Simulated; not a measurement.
# MgCd3Te4: levels at named points, part 2 of 2

Aim: the gap, band edges and levels at named points of MgCd3Te4.

DFT PBEsol, scalar-relativistic, plane waves, PAW.

## (3) Relaxing cell and atoms

File input.yaml:

```yaml
crystal:
  lattice:
    - [-6.42349941, 6.42349941, 0.0]
    - [-6.42349941, 0.0, 6.42349941]
    - [0.0, 6.42349941, 6.42349941]
  atoms:
    - { symbol: Mg, position: [0.0, 0.0, 0.0] }
    - { symbol: Mg, position: [0.5, 0.0, 0.0] }
    - { symbol: Cd, position: [0.0, 0.5, 0.0] }
    - { symbol: Cd, position: [0.0, 0.0, 0.5] }
    - { symbol: Cd, position: [0.5, 0.5, 0.0] }
    - { symbol: Cd, position: [0.5, 0.0, 0.5] }
    - { symbol: Cd, position: [0.0, 0.5, 0.5] }
    - { symbol: Cd, position: [0.5, 0.5, 0.5] }
    - { symbol: Te, position: [0.875, 0.875, 0.375] }
    - { symbol: Te, position: [0.375, 0.875, 0.375] }
    - { symbol: Te, position: [0.875, 0.375, 0.375] }
    - { symbol: Te, position: [0.875, 0.875, 0.875] }
    - { symbol: Te, position: [0.375, 0.375, 0.375] }
    - { symbol: Te, position: [0.375, 0.875, 0.875] }
    - { symbol: Te, position: [0.875, 0.375, 0.875] }
    - { symbol: Te, position: [0.375, 0.375, 0.875] }
basis:
  ecutwfc: 420
kpoints:
  mp_grid: { grid: [4, 4, 4] }
hamiltonian:
  xc: pbesol
scf:
  occupations: { method: gaussian, width: 0.02 }
output:
  forces: true
  stress: true
  eigenvalues: true
relax:
  adjacent_minimum: "off"
  f_tol: 0.005
  max_steps: 80
  cell: { stress_tol: 0.05 }
```

Launch:

```
> dft run input.yaml --threads 4 --pin off --max-ram 10240MiB --backend cpu --events-out ev --progress --plain --runs-dir out
```

The program printed:

```text
Warning: RAYON_NUM_THREADS=4 ignored (pool sized by the plan → 4); use --threads N
Engine: dft, x86_64-unknown-linux-gnu
Pseudopotentials: kind: paw
Pseudopotential: Mg, paw, valence charge 10, recommended cutoff 420 eV (normal), Mg.paw
Pseudopotential: Cd, paw, valence charge 20, recommended cutoff 420 eV (normal), Cd.paw
Pseudopotential: Te, paw, valence charge 16, recommended cutoff 420 eV (normal), Te.paw
Functional definition: PBEsol
  exchange = pbesol_x
  correlation = pbesol_c
Crystal: 16 atoms, lattice volume = 530.084 Å³
Basis set: ecut = 420 eV, 10417 PW (Γ), exchange–correlation on 128×128×128 points (8 copies of the dense FFT grid, shifted against one another)
Bands: 161, of which v1, the nominal top of the filled ones, is band 134 counted from 1 (133 counted from 0)
Symmetry: 8 space group operations
Space group: Amm2 (ITA 38), of the structure as read, at distance tolerance 8.1e-5 Å
k-points: 18 of 64 (time reversal used)
Non-local potential: Mg, projectors of the file, l = 0: 3, l = 1: 2, l = 2: 1
Non-local potential: Cd, projectors of the file, l = 0: 3, l = 1: 2, l = 2: 2, l = 3: 1
Non-local potential: Te, projectors of the file, l = 0: 2, l = 1: 2, l = 2: 2, l = 3: 2
PAW form: soft (Blöchl's): semilocal exchange-correlation on the pseudo side does not see the compensation charge
PAW frozen core: Mg, regenerated for the run's functional, and the local potential with it (the file was generated under x = pbe(κ = 0.804, μ = 0.2195149727645171), c = pbe(β = 0.06672455060314922))
PAW frozen core: Cd, regenerated for the run's functional, and the local potential with it (the file was generated under x = pbe(κ = 0.804, μ = 0.2195149727645171), c = pbe(β = 0.06672455060314922))
PAW frozen core: Te, regenerated for the run's functional, and the local potential with it (the file was generated under x = pbe(κ = 0.804, μ = 0.2195149727645171), c = pbe(β = 0.06672455060314922))
PAW one-centre angular grid: Mg, 110 points (default); XC on 64 Gauss nodes
PAW one-centre angular grid: Cd, 590 points (default); XC on 64 Gauss nodes
PAW one-centre angular grid: Te, 590 points (default); XC on 64 Gauss nodes
Initial density: superposition of atomic densities (neutral atoms: chi_scale 0, normalization atom), corrected by the library's trained network
Initial wavefunctions: pseudopotential atomic-orbital guess
Functional: x = pbesol(κ = 0.804, μ = 0.12345679012345678), c = pbesol(β = 0.046)
SCF iter   1: F=—  HF=-108148.426953 eV  |F-HF|=—  |Δ(HF+E_count)|=         —  Δρ=3.53e-3  dr2=8.83e-2  ethr=1.77e-3  ⟨swp⟩=6.5  Hψ=10757  notcnv=0  defer=77
preconditioner: auto → Resta (q_TF=auto, 2.435 Å⁻¹)  ε∞=3.8  [insulator: Δε(μ)=1.026 eV  Ē_g=10.690 eV  σ=0.020 eV  W_gap=1.00  n_scr=136 (ndim 8)  ℏωp=18.0 eV  f_vac=0.169  D(μ)=0.00/eV (n_scr^D=0)  ε∞_Penn≈3.8]
SCF iter   2: F=—  HF=-108148.403967 eV  |F-HF|=—  |Δ(HF+E_count)|=   2.30e-2  Δρ=1.45e-3  dr2=1.95e-2  ethr=3.30e-5  ⟨swp⟩=2.7  Hψ=4612  notcnv=0  defer=360
SCF iter   3: F=—  HF=-108148.401212 eV  |F-HF|=—  |Δ(HF+E_count)|=   2.75e-3  Δρ=4.08e-4  dr2=1.75e-3  ethr=7.29e-6  ⟨swp⟩=2.0  Hψ=3788  notcnv=0  defer=360
SCF iter   4: F=—  HF=-108148.401887 eV  |F-HF|=—  |Δ(HF+E_count)|=   6.75e-4  Δρ=1.64e-4  dr2=2.11e-4  ethr=6.53e-7  ⟨swp⟩=2.0  Hψ=4358  notcnv=0  defer=360
SCF iter   5: F=—  HF=-108148.402083 eV  |F-HF|=—  |Δ(HF+E_count)|=   1.96e-4  Δρ=6.00e-5  dr2=2.57e-5  ethr=7.88e-8  ⟨swp⟩=2.0  Hψ=4052  notcnv=0  defer=360
SCF iter   6: F=—  HF=-108148.401681 eV  |F-HF|=—  |Δ(HF+E_count)|=   4.02e-4  Δρ=1.47e-5  dr2=1.27e-6  ethr=9.59e-9  ⟨swp⟩=2.0  Hψ=4294  notcnv=0  defer=360
SCF iter   7: F=—  HF=-108148.401684 eV  |F-HF|=—  |Δ(HF+E_count)|=   3.24e-6  Δρ=4.24e-6  dr2=1.10e-7  ethr=4.73e-10  ⟨swp⟩=2.1  Hψ=4843  notcnv=0  defer=360
SCF iter   8: F=-108148.401685 eV  HF=-108148.401685 eV  |F-HF|=2.33e-8  |Δ(HF+E_count)|=   1.38e-7  Δρ=1.21e-6  dr2=1.21e-8  ethr=3.73e-11  ⟨swp⟩=12.2  Hψ=15373  notcnv=0
SCF 1 converged in 8 iterations: F = -108148.401685 eV  dr2 = 1.21e-8
relax step   1: F+E_penalty+E_count = -108148.40168459 eV  Δ(F+E_penalty+E_count) = +0.000e0 eV  max|allowed force component| = 1.822e-1 eV/Å  Δτ_max = 0.0000 Å  P = +1.086 GPa  Ω = 530.084 Å³  (8 SCF iters, dr2 threshold 1.00e-7 eV, accepted)
[... 13 lines left out ...]
relax step   2: F+E_penalty+E_count = -108148.37942308 eV  Δ(F+E_penalty+E_count) = +2.226e-2 eV  max|allowed force component| = 2.847e-1 eV/Å  Δτ_max = 0.0616 Å  P = -0.970 GPa  Ω = 556.920 Å³  energy of the carried Pulay correction = -4.219e-3 eV  (6 SCF iters, dr2 threshold 1.60e-6 eV, rejected (line search))
[... 15 lines left out ...]
relax step   3: F+E_penalty+E_count = -108148.45286913 eV  Δ(F+E_penalty+E_count) = -5.118e-2 eV  max|allowed force component| = 3.406e-2 eV/Å  Δτ_max = 0.0171 Å  P = +0.056 GPa  Ω = 542.699 Å³  energy of the carried Pulay correction = -2.010e-3 eV  (9 SCF iters, accepted)
[... 11 lines left out ...]
relax step   4: F+E_penalty+E_count = -108148.45356365 eV  Δ(F+E_penalty+E_count) = -6.945e-4 eV  max|allowed force component| = 4.077e-3 eV/Å  Δτ_max = 0.0066 Å  P = +0.004 GPa  Ω = 543.272 Å³  energy of the carried Pulay correction = -2.100e-3 eV  (6 SCF iters, dr2 threshold 7.25e-8 eV, accepted)
[... 10 lines left out ...]
relax step   5: F+E_penalty+E_count = -108148.45555224 eV  Δ(F+E_penalty+E_count) = -1.989e-3 eV  max|allowed force component| = 4.083e-3 eV/Å  Δτ_max = 0.0000 Å  P = +0.002 GPa  Ω = 543.272 Å³  stress off target by 6.55e-3 GPa  SCF on the basis re-selected at this cell (its energy is not comparable with the rows above)  (6 SCF iters)
basis re-selected at this cell: Δ(F+E_penalty+E_count) = -1.989e-3 eV, ΔP = -0.002 GPa vs the last step (what re-selecting the basis moved, of the pressure what is left beyond the Pulay correction that the steps carried, after the strain that the cell walked since its last selection, with what the two solves' SCF thresholds leave and, on support functions, any second-order correction that the steps lacked; it is no measure of the basis error at this ecutwfc). This SCF's stress stands 6.55e-3 GPa from its target on what of the cell is left free (relax.cell.stress_tol is 5.00e-2 GPa) and its largest allowed force component is 4.08e-3 eV/Å (relax.f_tol is 5.00e-3 eV/Å): within both
SCF converged after 6 iterations
Free energy (F): -108148.455552 eV
Harris-Foulkes:  -108148.455552 eV  (|F-HF|=1.02e-10)
Internal energy: -108148.455552 eV  (E = F + TS)
E sigma→0 (E₀):  -108148.455552 eV
Fermi energy:    7.059912 eV
--- Per-component energies (eV) ---
  E_band       = -6134.288000
  E_kinetic    = 4628.015952
  E_local      = -39934.584162  (includes V_loc(G=0)·N_el)
  E_nonlocal   = -2049.056312
  E_hartree    = 19897.101542
  E_xc         = -2095.444014
  E_vxc        = -2232.132594  (∫ρ·V_xc dr)
  E_paw        = -61327.458144  (= ΣΔE_a)
  E_vpaw       = -6340.732597  (= ΣTr[D̂ρ^β])
  E_aug_tail   = -0.001203  (compensation charges beyond the density's cutoff)
  E_ewald      = -27272.197216
  E_core_change = 5.168004  (= ΣΔE_core)
  E_smearing   = -0.000000  (= −TS)
  E_closure    = 0.000000  (closes the sum)
  Σ components = -108148.455552   (vs F -108148.455552, Δ=0.00e0)
--- Forces (eV/Å), atoms counted from 1 ---
  atom   1  Mg    -0.00000000     0.00000000     0.00240175
  atom   2  Mg    -0.00000000     0.00000000     0.00240175
  atom   3  Cd     0.00357549     0.00357549     0.00237340
  atom   4  Cd    -0.00357549    -0.00357549     0.00237340
  atom   5  Cd     0.00357549     0.00357549     0.00237340
  atom   6  Cd    -0.00357549    -0.00357549     0.00237340
  atom   7  Cd     0.00000000     0.00000000    -0.00408313
  atom   8  Cd     0.00000000     0.00000000    -0.00408313
  atom   9  Te     0.00115768     0.00115768     0.00034613
  atom  10  Te     0.00115768     0.00115768     0.00034613
  atom  11  Te    -0.00000000    -0.00000000    -0.00020788
  atom  12  Te     0.00000000    -0.00000000    -0.00355010
  atom  13  Te    -0.00000000    -0.00000000    -0.00020788
  atom  14  Te     0.00000000    -0.00000000    -0.00355010
  atom  15  Te    -0.00115768    -0.00115768     0.00034613
  atom  16  Te    -0.00115768    -0.00115768     0.00034613
  max |Σ_I F_I| component: 5.63e-7 eV/Å
--- Stress (GPa, compression-positive) ---
        0.002905      -0.003648       0.000000
       -0.003648       0.002905      -0.000000
        0.000000      -0.000000       0.000506
  P = ⅓ Tr σ = 0.0021 GPa (0.021 kbar)
--- Band table (eV; the first three rows and the last of 18) ---
  k-point 0: bands = ["-95.2902", "-95.2902", "-95.2902", "-95.2902", "-95.2757", "-95.2757", "-68.5777", "-68.5777", "-56.3836", "-56.3836", "-56.3836", "-56.3836", "-56.3830", "-56.3830", "-56.3830", "-56.3830", "-56.3829", "-56.3829", "-56.3828", "-56.3828", "-56.3689", "-56.3688", "-56.3686", "-56.3686", "-56.3683", "-56.3683", "-35.5204", "-35.5203", "-35.5199", "-35.5199", "-35.5192", "-35.5191", "-29.2646", "-29.2644", "-29.2644", "-29.2644", "-29.2642", "-29.2641", "-29.2563", "-29.2562", "-29.2561", "-29.2561", "-29.2154", "-29.2152", "-29.2150", "-29.2150", "-29.2149", "-29.2148", "-29.2148", "-29.2147", "-29.1855", "-29.1854", "-29.1854", "-29.1853", "-29.1849", "-29.1849", "-29.1846", "-29.1845", "-29.1823", "-29.1822", "-29.1819", "-29.1817", "-29.1511", "-29.1511", "-29.1493", "-29.1492", "-29.1237", "-29.1236", "-29.1157", "-29.1153", "-29.1085", "-29.1080", "-4.4280", "-4.0387", "-4.0211", "-3.9928", "-3.9707", "-3.8450", "-3.8016", "-3.7669", "-1.5206", "-1.5101", "-1.5098", "-1.4746", "-1.4723", "-1.4497", "-1.4353", "-1.4339", "-1.4142", "-1.4118", "-1.3802", "-1.3710", "-1.3647", "-1.3416", "-1.2880", "-1.2874", "-1.2849", "-1.2830", "-1.2829", "-1.2777", "-1.2557", "-1.2551", "-1.2545", "-1.1709", "-1.1128", "-1.0942", "-1.0010", "-0.9413", "-0.8636", "-0.8517", "2.2577", "2.2615", "2.2999", "2.3101", "2.3290", "2.7355", "2.9637", "4.8252", "4.8358", "4.8365", "4.8377", "4.8427", "4.8429", "5.7593", "5.7852", "5.7980", "5.8213", "5.8822", "5.8965", "5.9072", "5.9114", "6.5522", "6.5546", "6.5696", "7.5502", "8.4053", "8.4138", "8.7017", "8.7631", "9.0758", "9.1094", "9.1130", "9.1231", "9.5351", "9.8125", "11.3217", "11.3277", "11.3330", "11.6556", "11.6934", "11.6996", "11.7078", "11.8624", "11.8649", "11.8664", "11.8672", "13.4731", "13.4786", "13.5577", "13.5705", "14.1367"]
[... 3 lines left out ...]
--- Relaxed structure (4 steps of the walk, 3 accepted, 1 SCFs on fresh bases) ---
  F+E_penalty+E_count = -108148.45555224 eV   max|allowed force component| = 4.083e-3 eV/Å   (the final SCF, on the basis selected at the relaxed cell)
  cell:  # Å, volume = 543.2724 Å³
    - [-6.481853502190821, 6.481853502190821, 1.8343339318424123e-33]
    - [-6.4784973639405825, 0.0033561382502379747, 6.472010291508554]
    - [-0.0033561382502379747, 6.4784973639405825, 6.472010291508554]
  atoms:
    - { symbol: Mg, position: [0.0008723955082025501, -0.0008723955082025503, -0.0008723955082025503] }
    - { symbol: Mg, position: [0.5008723955082025, -0.0008723955082025503, -0.0008723955082025503] }
    - { symbol: Cd, position: [7.89078786804509e-5, 0.5008451218475711, -0.0010029376049318917] }
    - { symbol: Cd, position: [7.89078786804509e-5, -0.0010029376049318917, 0.5008451218475711] }
    - { symbol: Cd, position: [0.5000789078786805, 0.500845121847571, -0.0010029376049318361] }
    - { symbol: Cd, position: [0.5000789078786805, -0.0010029376049318361, 0.500845121847571] }
    - { symbol: Cd, position: [-0.0006500476880486605, 0.5006500476880488, 0.5006500476880488] }
    - { symbol: Cd, position: [0.49934995231195134, 0.5006500476880488, 0.5006500476880488] }
    - { symbol: Te, position: [0.8757210488657752, 0.8761946755955571, 0.3723632266728928] }
    - { symbol: Te, position: [0.37572104886577506, 0.8761946755955572, 0.3723632266728927] }
    - { symbol: Te, position: [0.8748953446954147, 0.3751046553045853, 0.3751046553045853] }
    - { symbol: Te, position: [0.8732823939955202, 0.8767176060044799, 0.8767176060044799] }
    - { symbol: Te, position: [0.37489534469541463, 0.3751046553045853, 0.3751046553045853] }
    - { symbol: Te, position: [0.3732823939955202, 0.8767176060044799, 0.8767176060044799] }
    - { symbol: Te, position: [0.8757210488657752, 0.3723632266728928, 0.8761946755955571] }
    - { symbol: Te, position: [0.37572104886577506, 0.3723632266728927, 0.8761946755955572] }
```

Run time: 4 min. Hardware: 4 threads of Intel Xeon Platinum 8259CL at 2.50GHz (Skylake/Cascade Lake), shared host; peak memory 2.6 GiB.

Relaxation path:

| step | energy from step 1 (eV/cell) | largest force component (eV/Å) | pressure (GPa) | volume (Å³) |
| --- | --- | --- | --- | --- |
| 1 | 0.0000 | 0.1822 | 1.09 | 530.08 |
| 2 | 0.0223 | 0.2847 | -0.97 | 556.92 |
| 3 | -0.0512 | 0.0341 | 0.06 | 542.70 |
| 4 | -0.0519 | 0.0041 | 0.00 | 543.27 |
| 5 | -0.0539 | 0.0041 | 0.00 | 543.27 |

Step 1 is the start. Step 5 repeats the geometry before it on a plane-wave basis chosen anew for that cell, so its energy need not be comparable with the rows above. Step 2 was tried and not accepted.

|  | before | after | change |
| --- | --- | --- | --- |
| a (Å) | 9.084 | 9.167 | +0.9 % |
| b (Å) | 9.084 | 9.157 | +0.8 % |
| c (Å) | 9.084 | 9.157 | +0.8 % |
| β (°) | 60.00 | 59.97 | -0.1 % |
| γ (°) | 60.00 | 59.97 | -0.1 % |
| volume (Å³/atom) | 33.13 | 33.95 | +2.5 % |
| shortest distance (Å) | 2.781 | 2.786 | +0.2 % |
| space group (0.01 Å) | Amm2 | Amm2 | same |

The run keeps the 8 symmetry operations of the start, so it could not have lowered the symmetry.

## (4) Band edges over the whole zone

File input.yaml:

```yaml
crystal:
  lattice:
    - [-6.4818535022, 6.4818535022, 0.0]
    - [-6.4784973639, 0.0033561383, 6.4720102915]
    - [-0.0033561383, 6.4784973639, 6.4720102915]
  atoms:
    - { symbol: Mg, position: [0.0008723955, -0.0008723955, -0.0008723955] }
    - { symbol: Mg, position: [0.5008723955, -0.0008723955, -0.0008723955] }
    - { symbol: Cd, position: [7.89079e-05, 0.5008451218, -0.0010029376] }
    - { symbol: Cd, position: [7.89079e-05, -0.0010029376, 0.5008451218] }
    - { symbol: Cd, position: [0.5000789079, 0.5008451218, -0.0010029376] }
    - { symbol: Cd, position: [0.5000789079, -0.0010029376, 0.5008451218] }
    - { symbol: Cd, position: [-0.0006500477, 0.5006500477, 0.5006500477] }
    - { symbol: Cd, position: [0.4993499523, 0.5006500477, 0.5006500477] }
    - { symbol: Te, position: [0.8757210489, 0.8761946756, 0.3723632267] }
    - { symbol: Te, position: [0.3757210489, 0.8761946756, 0.3723632267] }
    - { symbol: Te, position: [0.8748953447, 0.3751046553, 0.3751046553] }
    - { symbol: Te, position: [0.873282394, 0.876717606, 0.876717606] }
    - { symbol: Te, position: [0.3748953447, 0.3751046553, 0.3751046553] }
    - { symbol: Te, position: [0.373282394, 0.876717606, 0.876717606] }
    - { symbol: Te, position: [0.8757210489, 0.3723632267, 0.8761946756] }
    - { symbol: Te, position: [0.3757210489, 0.3723632267, 0.8761946756] }
basis:
  ecutwfc: 420
kpoints:
  mp_grid: { grid: [4, 4, 4] }
  band_path: { path: [VBM, CBM], npoints: 2 }
hamiltonian:
  xc: pbesol
scf:
  occupations: { method: gaussian, width: 0.02 }
output:
  forces: true
  stress: true
  eigenvalues: true
```

Launch:

```
> dft run input.yaml --threads 4 --pin off --max-ram 10240MiB --backend cpu --events-out ev --progress --plain --runs-dir out
```

The program printed (excerpt; [...] marks lines left out):

```text
Warning: RAYON_NUM_THREADS=4 ignored (pool sized by the plan → 4); use --threads N
[...]
[... 5 set-up lines as earlier in the session ...]
[...]
Crystal: 16 atoms, lattice volume = 543.272 Å³
Basis set: ecut = 420 eV, 10769 PW (Γ), exchange–correlation on 128×128×128 points (8 copies of the dense FFT grid, shifted against one another)
Bands: 161, of which v1, the nominal top of the filled ones, is band 134 counted from 1 (133 counted from 0)
[... 1 set-up line as earlier in the session ...]
Space group: Amm2 (ITA 38), of the structure as read, at distance tolerance 8.2e-5 Å
k-points: 18 of 64 (time reversal used)
[...]
NSCF: frozen V_eff on 4 k-points
NSCF: frozen V_eff on 4 k-points
NSCF: frozen V_eff on 4 k-points
NSCF: frozen V_eff on 4 k-points
NSCF: frozen V_eff on 3 k-points
SCF converged after 8 iterations
Free energy (F): -108148.455552 eV
[...]
E sigma→0 (E₀):  -108148.455552 eV
Fermi energy:    7.059911 eV
[...]
--- Forces (eV/Å), atoms counted from 1 ---
  atom   1  Mg    -0.00000000     0.00000000     0.00239623
  atom   2  Mg    -0.00000000     0.00000000     0.00239623
  atom   3  Cd     0.00357336     0.00357336     0.00237405
  atom   4  Cd    -0.00357336    -0.00357336     0.00237405
  atom   5  Cd     0.00357336     0.00357336     0.00237405
  atom   6  Cd    -0.00357336    -0.00357336     0.00237405
  atom   7  Cd     0.00000000     0.00000000    -0.00408211
  atom   8  Cd     0.00000000     0.00000000    -0.00408211
[...]
--- Stress (GPa, compression-positive) ---
        0.002904      -0.003649       0.000000
       -0.003649       0.002904       0.000000
        0.000000       0.000000       0.000505
  P = ⅓ Tr σ = 0.0021 GPa (0.021 kbar)
--- Band table (eV; the first three rows and the last of 18) ---
[...]
```

Wall time 4.7 min (4 threads of Intel Xeon Platinum 8259CL at 2.50GHz (Skylake/Cascade Lake), shared host); peak memory 3.5 GiB.

## (5) Levels with PBEsol

input.yaml: that of step 4 with these lines changed.

```diff
@@ -26,3 +26,3 @@
   mp_grid: { grid: [4, 4, 4] }
-  band_path: { path: [VBM, CBM], npoints: 2 }
+  band_path: { path: [[0.0, 0.0, 0.0], [0.05, 0.0, 0.0]], npoints: 1 }
 hamiltonian:
@@ -31,2 +31,3 @@
   occupations: { method: gaussian, width: 0.02 }
+  n_extra_bands: 11
 output:
```

Launch:

```
> dft run input.yaml --threads 4 --pin off --max-ram 10240MiB --backend cpu --events-out ev --progress --plain --runs-dir out
```

The program printed (excerpt; [...] marks lines left out):

```text
Warning: RAYON_NUM_THREADS=4 ignored (pool sized by the plan → 4); use --threads N
scf.n_extra_bands = 11 over 134 filled bands (N_el = 268.0): the run solves 145 bands
[...]
[... 5 set-up lines as earlier in the session ...]
[...]
Crystal: 16 atoms, lattice volume = 543.272 Å³
Basis set: ecut = 420 eV, 10769 PW (Γ), exchange–correlation on 128×128×128 points (8 copies of the dense FFT grid, shifted against one another)
Bands: 145, of which v1, the nominal top of the filled ones, is band 134 counted from 1 (133 counted from 0)
[... 1 set-up line as earlier in the session ...]
[...]
NSCF: frozen V_eff on 2 k-points
SCF converged after 8 iterations
Free energy (F): -108148.455552 eV
[...]
E sigma→0 (E₀):  -108148.455552 eV
Fermi energy:    7.059909 eV
[...]
--- Forces (eV/Å), atoms counted from 1 ---
  atom   1  Mg    -0.00000000     0.00000000     0.00239634
  atom   2  Mg    -0.00000000     0.00000000     0.00239634
  atom   3  Cd     0.00357241     0.00357241     0.00237402
  atom   4  Cd    -0.00357241    -0.00357241     0.00237402
  atom   5  Cd     0.00357241     0.00357241     0.00237402
  atom   6  Cd    -0.00357241    -0.00357241     0.00237402
  atom   7  Cd    -0.00000000     0.00000000    -0.00408073
  atom   8  Cd    -0.00000000     0.00000000    -0.00408073
[...]
--- Stress (GPa, compression-positive) ---
        0.002905      -0.003650       0.000000
       -0.003650       0.002905       0.000000
        0.000000       0.000000       0.000506
  P = ⅓ Tr σ = 0.0021 GPa (0.021 kbar)
--- Band table (eV; the first three rows and the last of 18) ---
[...]
```

It took 52 s on 4 threads of Intel Xeon Platinum 8259CL at 2.50GHz (Skylake/Cascade Lake), shared host; peak memory 2.5 GiB.

Levels at named points, in eV from the top of the last band filled by count:

| point | band 132 | band 133 | band 134 | band 135 | band 136 | band 137 |
| --- | --- | --- | --- | --- | --- | --- |
| Γ | -0.02 | -0.01 | 0.00 | 0.98 | 1.84 | 1.84 |
| near G | -0.09 | -0.02 | -0.01 | 1.06 | 1.86 | 1.88 |

## (6) The ladder

| level | k mesh | gap (eV) | least direct gap (eV) | top at | bottom at | CPU time (s) |
| --- | --- | --- | --- | --- | --- | --- |
| PBEsol | 4×4×4 | 0.98 | 0.98 | Γ | Γ | 180 |

Gaps are by band count over the mesh and the named points; a gap of 0 means that the bands overlap or touch.

## (7) Summary of results

What follows sums up all 2 parts. Changes of volume or cell count from the first structure of part 1.

| quantity | value |
| --- | --- |
| relaxed cell | a = 4.583 Å, b = 9.157 Å, c = 12.944 Å, α = 90.00°, β = 90.00°, γ = 90.00° |
| space group (0.01 Å) | Amm2 (No. 38) |
| volume | 33.95 Å³/atom |
| formation energy (elements from runs with the same settings, not shown) | -0.49 eV/atom |
| gap, PBEsol | 0.98 eV, direct |

In words: The cell grew by 2.5 % in volume on relaxing. At PBEsol the gap is 0.98 eV, from Γ to Γ. These runs have no spin-orbit coupling; with Te it would split and shift bands.

The gaps are Kohn-Sham values of a semilocal functional, not quasiparticle or optical gaps. Such gaps usually fall short of the measured ones; spin-orbit coupling, left out here, narrows gaps with Te, so the two errors partly cancel.
